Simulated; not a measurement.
C₂H₆BFSe, SMILES BC(F)[Se]C, energies of removing a hydrogen

Program: an electronic-structure code through its Python package.

Script `bde_c2h6bfse.py`:
```python
"""X-H bond energies and deprotonation of C2H6BFSe without relaxation."""

from dataclasses import dataclass
import logging
import sys

import dft as az

logging.basicConfig(stream=sys.stdout, format="[%(levelname)s] %(message)s")
logger = logging.getLogger("dft_job")
logger.setLevel(logging.INFO)


@dataclass
class RunConfig:
    basis_set: str = "def2-TZVP"
    xc: str = "r2scan"


cfg = RunConfig()


def single_point(molecule, charge=0, unpaired=0):
    calc = molecule.calculation().basis(gaussian=cfg.basis_set).functional(cfg.xc)
    if charge:
        calc = calc.charge(charge)
    if unpaired:
        calc = calc.spin("collinear", total=unpaired)
    return calc.run(threads=1, backend="cpu").report["free_energy_ev"]

GEOMETRY = """
B    -1.34500    1.68070    0.33430
C    -0.64610    0.41620   -0.17360
F    -0.46520    0.49940   -1.55070
Se    1.14330    0.28510    0.74440
C     1.43270   -1.49000   -0.02860
H    -1.67740    2.59450   -0.44550
H    -1.65490    1.84740    1.46590
H    -1.23210   -0.44980    0.04810
H     0.63670   -2.17690    0.32910
H     2.40760   -1.84910    0.39360
H     1.46580   -1.41460   -1.09640
"""

def without(molecule, index):
    rest = az.Crystal.molecule()
    for i, site in enumerate(molecule.cartesian_sites):
        if i != index:
            rest = rest.atom(site.symbol, site.position_ang)
    return rest


def main() -> None:
    molecule = az.Crystal.molecule()
    for line in GEOMETRY.strip().splitlines():
        symbol, *xyz = line.split()
        molecule = molecule.atom(symbol, [float(v) for v in xyz])

    whole = single_point(molecule, 0)
    hydrogen = single_point(az.Crystal.molecule().atom("H", (0, 0, 0)), 0, 1)
    logger.info(f"E(molecule) = {whole:.5f} eV, E(H) = {hydrogen:.5f} eV")
    for index in [6, 7, 10]:
        radical = single_point(without(molecule, index), 0, 1)
        logger.info(f"H{index}: homolysis {96.485332 * (radical + hydrogen - whole):.1f} kJ/mol")
        anion = single_point(without(molecule, index), -1)
        logger.info(f"H{index}: loss of a proton {96.485332 * (anion - whole):.1f} kJ/mol")


if __name__ == "__main__":
    main()
```

Output of `python bde_c2h6bfse.py`:
```text
[INFO] E(molecule) = -70912.41509 eV, E(H) = -13.60370 eV
[INFO] H6: homolysis 439.9 kJ/mol
[INFO] H6: loss of a proton 1732.6 kJ/mol
[INFO] H7: homolysis 401.5 kJ/mol
[INFO] H7: loss of a proton 1533.0 kJ/mol
[INFO] H10: homolysis 451.5 kJ/mol
[INFO] H10: loss of a proton 1684.6 kJ/mol
```

Total energies depend on the basis set; only differences at equal settings carry meaning. The geometry is a force-field or estimated start, not a minimum of this method, and the basis set is short of its limit. All parts are taken at fixed geometry, without zero-point energy. The spin-orbit lowering of heavy atoms is left out. Anions want diffuse functions, which this basis lacks. The whole script took 68 s on 1 thread of Intel(R) Xeon(R) 6975P-C (Granite Rapids) (shared host), peak memory 0.42 GiB.

(Lines on the test bed's own set-up are left out of the output.)
